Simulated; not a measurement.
# GeHF3 (SMILES [F][GeH]([F])[F]) at BLYP/aug-cc-pVDZ

What is the vertical electron affinity of GeHF3 at BLYP/aug-cc-pVDZ? 

The calculation is run with an electronic-structure code.

48 further runs of the same task are left out: 48 set aside as unsound or not needed. Runs told in other sessions of the task aren't counted.

## Step 1: Starting point

GeHF3: 5 atoms, total charge 0, spin state singlet. As SMILES, `[F][GeH]([F])[F]`. The coordinates come from a PBE0-D4/def2-TZVP relaxation.

Bond lengths: F1–Ge2 1.707 Å, Ge2–F3 1.707 Å, Ge2–F4 1.707 Å, Ge2–H5 1.516 Å. Angles: F1–Ge2–F3 106.4°, F1–Ge2–F4 106.4°, F3–Ge2–F4 106.4°, F1–Ge2–H5 112.4°, F3–Ge2–H5 112.4°, F4–Ge2–H5 112.4°.

## Step 2: The energy at BLYP/aug-cc-pVDZ

job.yaml

```yaml
crystal:
  periodic: [false, false, false]
  atoms:
    - {symbol: F, position_ang: [-0.249800, -0.734100, 1.483000]}
    - {symbol: Ge, position_ang: [0.095600, -0.008700, -0.023300]}
    - {symbol: F, position_ang: [-0.673100, 1.515700, -0.011300]}
    - {symbol: F, position_ang: [-0.708100, -0.944000, -1.204000]}
    - {symbol: H, position_ang: [1.585200, 0.097300, -0.285700]}
basis:
  gaussian: {orbitals: aug-cc-pVDZ}
accuracy: high
output: {orbitals: {seedname: orbitals}}
hamiltonian: {xc: {name: BLYP}}
```

Started as:

```console
dft run job.yaml --threads 1 --pin off --max-ram 3480MiB --events-out events.jsonl --progress --plain --runs-dir runs
```

Log:

```text
Warning: RAYON_NUM_THREADS=1 ignored (pool sized by the plan → 1); use --threads N
Functional definition: BLYP
  name "BLYP"
  parameter beta = 0.0042
  parameter a = 0.04918
  parameter b = 0.132
  parameter c = 0.2533
  parameter d = 0.349
  exchange = b88_x(beta = beta)
  correlation = lyp_c(a = a, b = b, c = c, d = d)
2323 factors; integrals over basis functions are off by at most 4.5e-9 eV
mean field evaluation 1: about -64683.1104 eV, gradient 6.3e1 eV
mean field evaluation 2: about -64654.1482 eV, gradient 1.5e2 eV
mean field evaluation 4: about -64689.1085 eV, gradient 2.5e0 eV
mean field evaluation 8: about -64689.1285 eV, gradient 1.0e-1 eV
mean field evaluation 16: about -64689.1285 eV, gradient 9.3e-6 eV
mean field -64689.12854242 eV, -2377.2816260676 hartree, gradient 1.4e-8 eV, S^2 0.000000; 0 other end points of the search recorded, 0 dependent functions left out
reference -64689.12860174 eV, -2377.2816282475 hartree; 30, 30 occupied and 84, 84 virtual orbitals, 2323 factors
Total energy: -64689.12860174 eV, -2377.2816282475 hartree
```

It took 14 s on 1 thread of Arm Neoverse V1, shared host; peak memory 0.32 GiB.

## Step 3: The doublet anion at the same level

run.yaml

```yaml
basis:
  gaussian: {orbitals: aug-cc-pVDZ}
crystal:
  periodic: [false, false, false]
  atoms:
    - {symbol: F, position_ang: [-0.249800, -0.734100, 1.483000]}
    - {symbol: Ge, position_ang: [0.095600, -0.008700, -0.023300]}
    - {symbol: F, position_ang: [-0.673100, 1.515700, -0.011300]}
    - {symbol: F, position_ang: [-0.708100, -0.944000, -1.204000]}
    - {symbol: H, position_ang: [1.585200, 0.097300, -0.285700]}
total_charge: -1
magnetization: {spin_polarized: true, initial_magnetization: 1}
hamiltonian: {xc: {name: BLYP}}
accuracy: high
output: {orbitals: {seedname: orbitals}}
```

Started as:

```console
dft run run.yaml --threads 1 --pin off --max-ram 3480MiB --events-out events.jsonl --progress --plain --runs-dir runs
```

Log:

```text
Warning: RAYON_NUM_THREADS=1 ignored (pool sized by the plan → 1); use --threads N
Functional definition: BLYP
  name "BLYP"
  parameter beta = 0.0042
  parameter a = 0.04918
  parameter b = 0.132
  parameter c = 0.2533
  parameter d = 0.349
  exchange = b88_x(beta = beta)
  correlation = lyp_c(a = a, b = b, c = c, d = d)
2323 factors; integrals over basis functions are off by at most 4.5e-9 eV
mean field evaluation 1: about -64686.5144 eV, gradient 1.8e1 eV
mean field evaluation 2: about -64683.5804 eV, gradient 2.8e1 eV
mean field evaluation 4: about -64688.6221 eV, gradient 2.5e0 eV
mean field evaluation 8: about -64688.6542 eV, gradient 2.3e-1 eV
mean field evaluation 16: about -64688.6551 eV, gradient 2.6e-4 eV
mean field evaluation 32: about -64688.2407 eV, gradient 3.4e0 eV
mean field evaluation 64: about -64688.6104 eV, gradient 2.8e0 eV
mean field -64688.65505797 eV, -2377.2642258352 hartree, gradient 7.5e-8 eV, S^2 0.750343; 10 other end points of the search recorded, 0 dependent functions left out
reference -64688.65510829 eV, -2377.2642276842 hartree; 31, 30 occupied and 83, 84 virtual orbitals, 2323 factors
Total energy: -64688.65510829 eV, -2377.2642276842 hartree
```

It took 40 s on 1 thread of Arm Neoverse V1, shared host; peak memory 0.44 GiB.

## Step 4: Results

Level: BLYP/aug-cc-pVDZ.

| quantity | value |
| --- | --- |
| singlet GeHF3: total energy | -2377.28163 Eh |
| singlet GeHF3: HOMO energy | -9.61 eV |
| singlet GeHF3: LUMO energy | -1.93 eV |
| singlet GeHF3: HOMO–LUMO gap | 7.68 eV |
| doublet anion: total energy | -2377.26423 Eh |
| doublet anion: HOMO energy (highest over α and β) | 2.36 eV |
| doublet anion: LUMO energy (lowest over α and β) | 2.64 eV |
| doublet anion: ⟨S²⟩ | 0.750 |
| vertical electron affinity (to the doublet anion) | -0.473 eV |

**Reading.** The anion lies 0.47 eV (45.7 kJ/mol) above the neutral: the electron isn't bound at this level, and such a value depends on the basis. The HOMO (doublet anion) lies at positive energy, 2.36 eV, from the functional's self-interaction, a short basis or an electron that isn't bound; only total energies against the neutral tell.
